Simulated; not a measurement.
# Al3W: candidate structures, part 2 of 3

Which of 2 starting structures gives the lowest energy for Al3W? Each is relaxed alike.

DFT PBE, scalar-relativistic, plane waves, PAW. The steps go on from the part before.

**6. Probe: one point at the start (candidate B)**

Input file input.yaml:

```yaml
crystal:
  lattice:
    - [3.9090650449, 0.0, 0.0]
    - [0.0, 3.9090650449, 0.0]
    - [0.0, 0.0, 3.9090650449]
  atoms:
    - { symbol: Al, position: [0.0, 0.5, 0.5] }
    - { symbol: Al, position: [0.5, 0.0, 0.5] }
    - { symbol: Al, position: [0.5, 0.5, 0.0] }
    - { symbol: W, position: [0.0, 0.0, 0.0] }
basis:
  ecutwfc: 420
kpoints:
  mp_grid: { grid: [6, 6, 6] }
hamiltonian:
  xc: pbe
scf:
  occupations: { method: gaussian, width: 0.1 }
  lower_state_search: "off"
output:
  forces: true
  stress: true
  eigenvalues: true
```

On the command line:

```console
dft run input.yaml --threads 1 --pin off --max-ram 2560MiB --backend cpu --events-out ev --progress --plain --runs-dir out
```

Standard output, shortened:

```text
Warning: RAYON_NUM_THREADS=1 ignored (pool sized by the plan → 1); use --threads N
[...]
Pseudopotentials: kind: paw
Pseudopotential: Al, paw, valence charge 3, recommended cutoff 420 eV (normal), Al.paw
Pseudopotential: W, paw, valence charge 14, recommended cutoff 420 eV (normal), W.paw
Functional definition: PBE
[...]
Crystal: 4 atoms, lattice volume = 59.734 Å³
[...]
  atom   4  W      0.00000000    -0.00000000     0.00000000
[...]
--- Stress (GPa, compression-positive) ---
        3.805582       0.000000       0.000000
        0.000000       3.805582       0.000000
        0.000000       0.000000       3.805582
  P = ⅓ Tr σ = 3.8056 GPa (38.056 kbar)
--- Band table (eV; the first three rows and the last of 20) ---
  k-point 0: bands = ["-60.9958", "-25.2930", "-25.2930", "-25.2930", "1.3064", "8.4895", "8.4895", "10.5797", "10.5797", "10.5797", "11.8621", "11.8621", "11.8621", "12.8005", "18.2277", "18.2277"]
[...]
```

It took 1.1 s on 1 thread of AMD EPYC 9B14 (Zen 4), shared host; peak memory 0.34 GiB.

From the probe: pressure 3.8 GPa, largest force 0.00 eV/Å, gap on this mesh none (metal). The gap decides the next run's mesh: 12×12×12 points.

**7. The relaxation (candidate B)**

input.yaml, as its differences from that of step 6:

```diff
@@ -13,3 +13,3 @@
 kpoints:
-  mp_grid: { grid: [6, 6, 6] }
+  mp_grid: { grid: [12, 12, 12] }
 hamiltonian:
@@ -18,3 +18,2 @@
   occupations: { method: gaussian, width: 0.1 }
-  lower_state_search: "off"
 output:
@@ -23 +22,6 @@
   eigenvalues: true
+relax:
+  adjacent_minimum: "off"
+  f_tol: 0.01
+  max_steps: 80
+  cell: { stress_tol: 0.05 }
```

On the command line:

```console
dft run input.yaml --threads 1 --pin off --max-ram 2560MiB --backend cpu --events-out ev --progress --plain --runs-dir out
```

Standard output:

```text
Warning: RAYON_NUM_THREADS=1 ignored (pool sized by the plan → 1); use --threads N
[... 9 set-up lines as earlier in the session ...]
Crystal: 4 atoms, lattice volume = 59.734 Å³
Basis set: ecut = 420 eV, 1189 PW (Γ), exchange–correlation on 54×54×54 points (8 copies of the dense FFT grid, shifted against one another)
Bands: 16, of which v1, the nominal top of the filled ones, is band 12 counted from 1 (11 counted from 0)
[... 1 set-up line as earlier in the session ...]
Space group: Pm-3m (ITA 221), of the structure as read, at distance tolerance 3.9e-5 Å
k-points: 84 of 1728
[... 8 set-up lines as earlier in the session ...]
SCF iter   1: F=—  HF=-11997.061941 eV  |F-HF|=—  |Δ(HF+E_count)|=         —  Δρ=6.52e-3  dr2=2.18e-2  ethr=1.77e-3  ⟨swp⟩=6.0  Hψ=7948  notcnv=0
preconditioner: auto → Kerker (q_TF=auto, 2.327 Å⁻¹)  [metal: Δε(μ)=0.006 eV  Ē_g=6.320 eV  σ=0.100 eV  W_gap=0.03  n_scr=18 (ndim 8)  ℏωp=18.6 eV  f_vac=0.000  D(μ)=3.30/eV (n_scr^D=26)]
SCF iter   2: F=—  HF=-11997.058719 eV  |F-HF|=—  |Δ(HF+E_count)|=   3.22e-3  Δρ=2.99e-3  dr2=2.40e-3  ethr=9.50e-5  ⟨swp⟩=1.0  Hψ=2035  notcnv=0
SCF iter   3: F=—  HF=-11997.058620 eV  |F-HF|=—  |Δ(HF+E_count)|=   9.87e-5  Δρ=1.28e-3  dr2=4.97e-4  ethr=1.04e-5  ⟨swp⟩=1.0  Hψ=1340  notcnv=0
SCF iter   4: F=—  HF=-11997.058616 eV  |F-HF|=—  |Δ(HF+E_count)|=   4.56e-6  Δρ=1.10e-4  dr2=8.21e-6  ethr=2.16e-6  ⟨swp⟩=1.9  Hψ=1999  notcnv=0
SCF iter   5: F=—  HF=-11997.058581 eV  |F-HF|=—  |Δ(HF+E_count)|=   3.47e-5  Δρ=2.24e-5  dr2=5.48e-7  ethr=3.57e-8  ⟨swp⟩=2.5  Hψ=1945  notcnv=0
SCF iter   6: F=-11997.058581 eV  HF=-11997.058581 eV  |F-HF|=1.13e-8  |Δ(HF+E_count)|=   9.72e-8  Δρ=4.17e-6  dr2=1.44e-8  ethr=4.35e-10  ⟨swp⟩=5.4  Hψ=5666  notcnv=0
SCF 1 converged in 6 iterations: F = -11997.058581 eV  dr2 = 1.44e-8
relax step   1: F+E_penalty+E_count = -11997.05858092 eV  Δ(F+E_penalty+E_count) = +0.000e0 eV  max|allowed force component| = 9.532e-30 eV/Å  Δτ_max = 0.0000 Å  P = +3.732 GPa  Ω = 59.734 Å³  (6 SCF iters, dr2 threshold 1.00e-7 eV, accepted)
Crystal: 4 atoms, lattice volume = 62.031 Å³
Basis set: ecut = 420 eV, 1213 PW (Γ), exchange–correlation on 54×54×54 points (8 copies of the dense FFT grid, shifted against one another)
[... 2 set-up lines as earlier in the session ...]
iter 1 solved again at ethr=2.42e-6 eV; its pass at ethr=3.10e-3 eV (dr2=5.56e-4 eV) is discarded
SCF iter   1: F=—  HF=-11997.071405 eV  |F-HF|=—  |Δ(HF+E_count)|=         —  Δρ=1.13e-3  dr2=6.13e-4  ethr=2.42e-6  ⟨swp⟩=2.7  Hψ=9158  notcnv=0
preconditioner: auto → Kerker (q_TF=auto, 2.312 Å⁻¹)  [metal: Δε(μ)=0.007 eV  Ē_g=6.108 eV  σ=0.100 eV  W_gap=0.04  n_scr=18 (ndim 8)  ℏωp=18.3 eV  f_vac=0.000  D(μ)=3.41/eV (n_scr^D=26)]
SCF iter   2: F=—  HF=-11997.070829 eV  |F-HF|=—  |Δ(HF+E_count)|=   5.76e-4  Δρ=7.09e-4  dr2=2.67e-4  ethr=2.42e-6  ⟨swp⟩=1.9  Hψ=1635  notcnv=0
SCF iter   3: F=—  HF=-11997.070620 eV  |F-HF|=—  |Δ(HF+E_count)|=   2.09e-4  Δρ=2.96e-4  dr2=7.39e-5  ethr=1.16e-6  ⟨swp⟩=2.5  Hψ=1942  notcnv=0
SCF iter   4: F=—  HF=-11997.070601 eV  |F-HF|=—  |Δ(HF+E_count)|=   1.90e-5  Δρ=8.18e-5  dr2=4.28e-6  ethr=3.21e-7  ⟨swp⟩=2.1  Hψ=1649  notcnv=0
SCF iter   5: F=-11997.070599 eV  HF=-11997.070599 eV  |F-HF|=5.64e-9  |Δ(HF+E_count)|=   2.34e-6  Δρ=6.56e-6  dr2=1.72e-8  ethr=1.74e-9  ⟨swp⟩=2.9  Hψ=4903  notcnv=0
SCF 2 converged in 5 iterations: F = -11997.070599 eV  dr2 = 1.72e-8
relax step   2: F+E_penalty+E_count = -11997.07059901 eV  Δ(F+E_penalty+E_count) = -1.202e-2 eV  max|allowed force component| = 3.903e-31 eV/Å  Δτ_max = 0.0000 Å  P = -1.740 GPa  Ω = 62.031 Å³  energy of the carried Pulay correction = -1.020e-3 eV  (5 SCF iters, dr2 threshold 4.00e-7 eV, accepted)
Crystal: 4 atoms, lattice volume = 61.282 Å³
iter 1 solved again at ethr=2.33e-7 eV; its pass at ethr=3.10e-3 eV (dr2=5.37e-5 eV) is discarded
SCF iter   1: F=—  HF=-11997.075293 eV  |F-HF|=—  |Δ(HF+E_count)|=         —  Δρ=3.61e-4  dr2=6.08e-5  ethr=2.33e-7  ⟨swp⟩=3.6  Hψ=9116  notcnv=0
preconditioner: auto → Kerker (q_TF=auto, 2.317 Å⁻¹)  [metal: Δε(μ)=0.026 eV  Ē_g=6.174 eV  σ=0.100 eV  W_gap=0.14  n_scr=18 (ndim 8)  ℏωp=18.4 eV  f_vac=0.000  D(μ)=3.40/eV (n_scr^D=26)]
SCF iter   2: F=—  HF=-11997.075221 eV  |F-HF|=—  |Δ(HF+E_count)|=   7.25e-5  Δρ=2.23e-4  dr2=2.55e-5  ethr=2.33e-7  ⟨swp⟩=2.1  Hψ=1746  notcnv=0
SCF iter   3: F=—  HF=-11997.075201 eV  |F-HF|=—  |Δ(HF+E_count)|=   2.01e-5  Δρ=9.08e-5  dr2=6.49e-6  ethr=1.11e-7  ⟨swp⟩=2.3  Hψ=1972  notcnv=0
SCF iter   4: F=—  HF=-11997.075199 eV  |F-HF|=—  |Δ(HF+E_count)|=   1.74e-6  Δρ=2.52e-5  dr2=4.00e-7  ethr=1.74e-9  ⟨swp⟩=3.7  Hψ=4953  notcnv=0
SCF iter   5: F=-11997.075199 eV  HF=-11997.075199 eV  |F-HF|=8.19e-10  |Δ(HF+E_count)|=   2.18e-7  Δρ=2.03e-6  dr2=1.90e-9  ethr=1.74e-9  ⟨swp⟩=4.0  Hψ=3902  notcnv=0
SCF 3 converged in 5 iterations: F = -11997.075199 eV  dr2 = 1.90e-9
relax step   3: F+E_penalty+E_count = -11997.07519863 eV  Δ(F+E_penalty+E_count) = -4.600e-3 eV  max|allowed force component| = 4.396e-31 eV/Å  Δτ_max = 0.0000 Å  P = -0.068 GPa  Ω = 61.282 Å³  energy of the carried Pulay correction = -6.912e-4 eV  (5 SCF iters, dr2 threshold 4.00e-7 eV, accepted)
Crystal: 4 atoms, lattice volume = 61.251 Å³
iter 1 solved again at ethr=4.52e-10 eV; its pass at ethr=3.10e-3 eV (dr2=1.04e-7 eV) is discarded
SCF iter   1: F=—  HF=-11997.075233 eV  |F-HF|=—  |Δ(HF+E_count)|=         —  Δρ=1.51e-5  dr2=1.15e-7  ethr=4.52e-10  ⟨swp⟩=3.5  Hψ=8819  notcnv=0
preconditioner: auto → Kerker (q_TF=auto, 2.317 Å⁻¹)  [metal: Δε(μ)=0.026 eV  Ē_g=6.176 eV  σ=0.100 eV  W_gap=0.14  n_scr=18 (ndim 8)  ℏωp=18.4 eV  f_vac=0.000  D(μ)=3.40/eV (n_scr^D=26)]
SCF iter   2: F=—  HF=-11997.075218 eV  |F-HF|=—  |Δ(HF+E_count)|=   1.48e-5  Δρ=9.17e-6  dr2=4.20e-8  ethr=4.52e-10  ⟨swp⟩=2.0  Hψ=2004  notcnv=0
SCF iter   3: F=-11997.075218 eV  HF=-11997.075218 eV  |F-HF|=3.73e-9  |Δ(HF+E_count)|=   3.87e-8  Δρ=2.69e-6  dr2=5.73e-9  ethr=5.06e-11  ⟨swp⟩=2.5  Hψ=4664  notcnv=0
SCF 4 converged in 3 iterations: F = -11997.075218 eV  dr2 = 5.73e-9
relax step   4: F+E_penalty+E_count = -11997.07521824 eV  Δ(F+E_penalty+E_count) = -1.961e-5 eV  max|allowed force component| = 8.505e-31 eV/Å  Δτ_max = 0.0000 Å  P = +0.001 GPa  Ω = 61.251 Å³  energy of the carried Pulay correction = -6.779e-4 eV  (3 SCF iters, dr2 threshold 1.16e-8 eV, accepted)
[... 1 set-up line as earlier in the session ...]
iter 1 solved again at ethr=1.35e-7 eV; its pass at ethr=3.10e-3 eV (dr2=3.11e-5 eV) is discarded
SCF iter   1: F=—  HF=-11997.076000 eV  |F-HF|=—  |Δ(HF+E_count)|=         —  Δρ=1.04e-4  dr2=2.32e-7  ethr=1.35e-7  ⟨swp⟩=3.0  Hψ=11162  notcnv=0
SCF iter   2: F=—  HF=-11997.075992 eV  |F-HF|=—  |Δ(HF+E_count)|=   7.47e-6  Δρ=5.28e-5  dr2=6.29e-8  ethr=1.01e-9  ⟨swp⟩=2.0  Hψ=1985  notcnv=0
SCF iter   3: F=—  HF=-11997.075995 eV  |F-HF|=—  |Δ(HF+E_count)|=   2.61e-6  Δρ=4.38e-6  dr2=1.68e-8  ethr=2.74e-10  ⟨swp⟩=3.0  Hψ=2429  notcnv=0
SCF iter   4: F=—  HF=-11997.075995 eV  |F-HF|=—  |Δ(HF+E_count)|=   2.37e-9  Δρ=1.12e-6  dr2=6.81e-10  ethr=7.32e-11  ⟨swp⟩=1.9  Hψ=1579  notcnv=0
SCF iter   5: F=—  HF=-11997.075995 eV  |F-HF|=—  |Δ(HF+E_count)|=  1.42e-10  Δρ=4.01e-7  dr2=5.28e-11  ethr=2.96e-12  ⟨swp⟩=2.0  Hψ=1700  notcnv=0
SCF iter   6: F=-11997.075995 eV  HF=-11997.075995 eV  |F-HF|=3.64e-12  |Δ(HF+E_count)|=  2.55e-11  Δρ=4.44e-8  dr2=1.45e-12  ethr=1.00e-12  ⟨swp⟩=4.0  Hψ=4223  notcnv=0
SCF 5 converged in 6 iterations: F = -11997.075995 eV  dr2 = 1.45e-12
relax step   5: F+E_penalty+E_count = -11997.07599495 eV  Δ(F+E_penalty+E_count) = -7.767e-4 eV  max|allowed force component| = 1.257e-30 eV/Å  Δτ_max = 0.0000 Å  P = +0.021 GPa  Ω = 61.251 Å³  stress off target by 2.09e-2 GPa  SCF on the basis re-selected at this cell (its energy is not comparable with the rows above)  (6 SCF iters)
basis re-selected at this cell: Δ(F+E_penalty+E_count) = -7.767e-4 eV, ΔP = +0.020 GPa vs the last step (what re-selecting the basis moved, of the pressure what is left beyond the Pulay correction that the steps carried, after the strain that the cell walked since its last selection, with what the two solves' SCF thresholds leave and, on support functions, any second-order correction that the steps lacked; it is no measure of the basis error at this ecutwfc). This SCF's stress stands 2.09e-2 GPa from its target on what of the cell is left free (relax.cell.stress_tol is 5.00e-2 GPa) and its largest allowed force component is 1.26e-30 eV/Å (relax.f_tol is 1.00e-2 eV/Å): within both
SCF converged after 6 iterations
Free energy (F): -11997.075995 eV
Harris-Foulkes:  -11997.075995 eV  (|F-HF|=3.64e-12)
Internal energy: -11997.058987 eV  (E = F + TS)
E sigma→0 (E₀):  -11997.067491 eV
Entropy (-TS):   -0.017008 eV (-4.252 meV/atom)
Fermi energy:    12.473051 eV
--- Per-component energies (eV) ---
  E_band       = -152.251192
  E_kinetic    = 522.192461
  E_local      = -1193.764571  (includes V_loc(G=0)·N_el)
  E_nonlocal   = 33.328022
  E_hartree    = 474.931072
  E_xc         = -387.093131
  E_vxc        = -327.035385  (∫ρ·V_xc dr)
  E_paw        = -9965.429267  (= ΣΔE_a)
  E_vpaw       = -136.833764  (= ΣTr[D̂ρ^β])
  E_aug_tail   = -0.000066  (compensation charges beyond the density's cutoff)
  E_ewald      = -1481.223507
  E_smearing   = -0.017008  (= −TS)
  E_closure    = 0.000000  (closes the sum)
  Σ components = -11997.075995   (vs F -11997.075995, Δ=0.00e0)
--- Forces (eV/Å), atoms counted from 1 ---
  atom   1  Al    -0.00000000    -0.00000000    -0.00000000
  atom   2  Al    -0.00000000    -0.00000000     0.00000000
  atom   3  Al     0.00000000    -0.00000000    -0.00000000
  atom   4  W     -0.00000000    -0.00000000    -0.00000000
  max |Σ_I F_I| component: 1.81e-30 eV/Å
--- Stress (GPa, compression-positive) ---
        0.020933      -0.000000       0.000000
       -0.000000       0.020933       0.000000
        0.000000       0.000000       0.020933
  P = ⅓ Tr σ = 0.0209 GPa (0.209 kbar)
--- Band table (eV; the first three rows and the last of 84) ---
  k-point 0: bands = ["-61.3997", "-25.6832", "-25.6832", "-25.6832", "1.1057", "8.2194", "8.2194", "10.2369", "10.2369", "10.2369", "11.5343", "11.5343", "11.5343", "12.4544", "17.6093", "17.6093"]
  k-point 1: bands = ["-61.3997", "-25.6847", "-25.6830", "-25.6830", "1.1799", "7.9748", "8.2597", "10.1200", "10.1200", "10.1409", "11.5528", "11.6677", "11.6677", "12.8753", "16.7847", "17.7125"]
  k-point 2: bands = ["-61.3996", "-25.6888", "-25.6828", "-25.6828", "1.4010", "7.2820", "8.3753", "9.8695", "9.8695", "10.2117", "11.6043", "11.9745", "11.9745", "13.6825", "15.8512", "17.9435"]
  k-point 83: bands = ["-61.3989", "-25.7006", "-25.7006", "-25.7006", "6.5614", "6.5614", "6.5614", "7.3880", "8.9133", "8.9133", "8.9133", "10.9974", "13.0199", "13.0199", "15.8512", "15.8512"]
--- Relaxed structure (4 steps of the walk, 4 accepted, 1 SCFs on fresh bases) ---
  F+E_penalty+E_count = -11997.07599495 eV   max|allowed force component| = 1.257e-30 eV/Å   (the final SCF, on the basis selected at the relaxed cell)
  cell:  # Å, volume = 61.2514 Å³
    - [3.9418983627373914, 5.135813185032628e-34, 3.8518598887744713e-34]
    - [6.419766481290786e-34, 3.9418983627373914, -3.209883240645393e-35]
    - [-1.2839532962581572e-34, -3.209883240645393e-35, 3.9418983627373914]
  atoms:
    - { symbol: Al, position: [1.3056099844858719e-33, 0.5, 0.5] }
    - { symbol: Al, position: [0.5, -1.3138213680360824e-34, 0.5] }
    - { symbol: Al, position: [0.5, 0.5, 3.2845534200902697e-35] }
    - { symbol: W, position: [-1.3548782857872039e-33, 1.313821368036037e-34, -1.6422767100451285e-34] }
```

Run time: 13 s. Hardware: 1 thread of AMD EPYC 9B14 (Zen 4), shared host; peak memory 0.43 GiB.

Step by step:

| step | energy from step 1 (eV/cell) | largest force component (eV/Å) | pressure (GPa) | volume (Å³) |
| --- | --- | --- | --- | --- |
| 1 | 0.0000 | 0.0000 | 3.73 | 59.73 |
| 2 | -0.0120 | 0.0000 | -1.74 | 62.03 |
| 3 | -0.0166 | 0.0000 | -0.07 | 61.28 |
| 4 | -0.0166 | 0.0000 | 0.00 | 61.25 |
| 5 | -0.0174 | 0.0000 | 0.02 | 61.25 |

Step 1 is the start. Step 5 repeats the geometry before it on a plane-wave basis chosen anew for that cell, so its energy need not be comparable with the rows above.

|  | before | after | change |
| --- | --- | --- | --- |
| a (Å) | 3.909 | 3.942 | +0.8 % |
| b (Å) | 3.909 | 3.942 | +0.8 % |
| c (Å) | 3.909 | 3.942 | +0.8 % |
| volume (Å³/atom) | 14.93 | 15.31 | +2.5 % |
| shortest distance (Å) | 2.764 | 2.787 | +0.8 % |
| space group (0.01 Å) | Pm-3m | Pm-3m | same |

Forces and stress were held to the start's 48 operations: a distortion of lower symmetry was not tested.

**8. Stability test: the unmoved cell on a coarse mesh (candidate B)**

Input file input.yaml:

```yaml
crystal:
  lattice:
    - [3.9418983627, 0.0, 0.0]
    - [0.0, 3.9418983627, 0.0]
    - [0.0, 0.0, 7.8837967255]
  atoms:
    - { symbol: Al, position: [0.0, 0.5, 0.25] }
    - { symbol: Al, position: [0.0, 0.5, 0.75] }
    - { symbol: Al, position: [0.5, 0.0, 0.25] }
    - { symbol: Al, position: [0.5, 0.0, 0.75] }
    - { symbol: Al, position: [0.5, 0.5, 0.0] }
    - { symbol: Al, position: [0.5, 0.5, 0.5] }
    - { symbol: W, position: [1.0, 0.0, 0.5] }
    - { symbol: W, position: [0.0, 0.0, 0.0] }
basis:
  ecutwfc: 420
kpoints:
  mp_grid: { grid: [6, 6, 4] }
hamiltonian:
  xc: pbe
scf:
  occupations: { method: gaussian, width: 0.1 }
output:
  forces: true
  stress: true
  eigenvalues: true
```

On the command line:

```console
dft run input.yaml --threads 1 --pin off --max-ram 2560MiB --backend cpu --events-out ev --progress --plain --runs-dir out
```

Standard output, shortened:

```text
[...]
SCF converged after 7 iterations
Free energy (F): -23994.155900 eV
[...]
E sigma→0 (E₀):  -23994.141975 eV
Entropy (-TS):   -0.027848 eV (-3.481 meV/atom)
Fermi energy:    12.481538 eV
[...]
--- Forces (eV/Å), atoms counted from 1 ---
  atom   1  Al     0.00000000     0.00000000     0.00000000
  atom   2  Al     0.00000000     0.00000000     0.00000000
  atom   3  Al     0.00000000     0.00000000     0.00000000
[...]
  atom   5  Al     0.00000000    -0.00000000     0.00000000
  atom   6  Al    -0.00000000    -0.00000000     0.00000000
  atom   7  W     -0.00000000     0.00000000     0.00000000
  atom   8  W      0.00000000     0.00000000     0.00000000
[...]
--- Stress (GPa, compression-positive) ---
       -0.043369       0.000000       0.000000
        0.000000      -0.043369       0.000000
        0.000000       0.000000       0.580288
  P = ⅓ Tr σ = 0.1645 GPa (1.645 kbar)
--- Band table (eV; the first three rows and the last of 30) ---
[...]
```

It took 3.4 s on 1 thread of AMD EPYC 9B14 (Zen 4), shared host; peak memory 0.45 GiB.

The cell is 2 times the relaxed one, so that distortions of longer period can show.

(Part 2 of 3 ends here.)
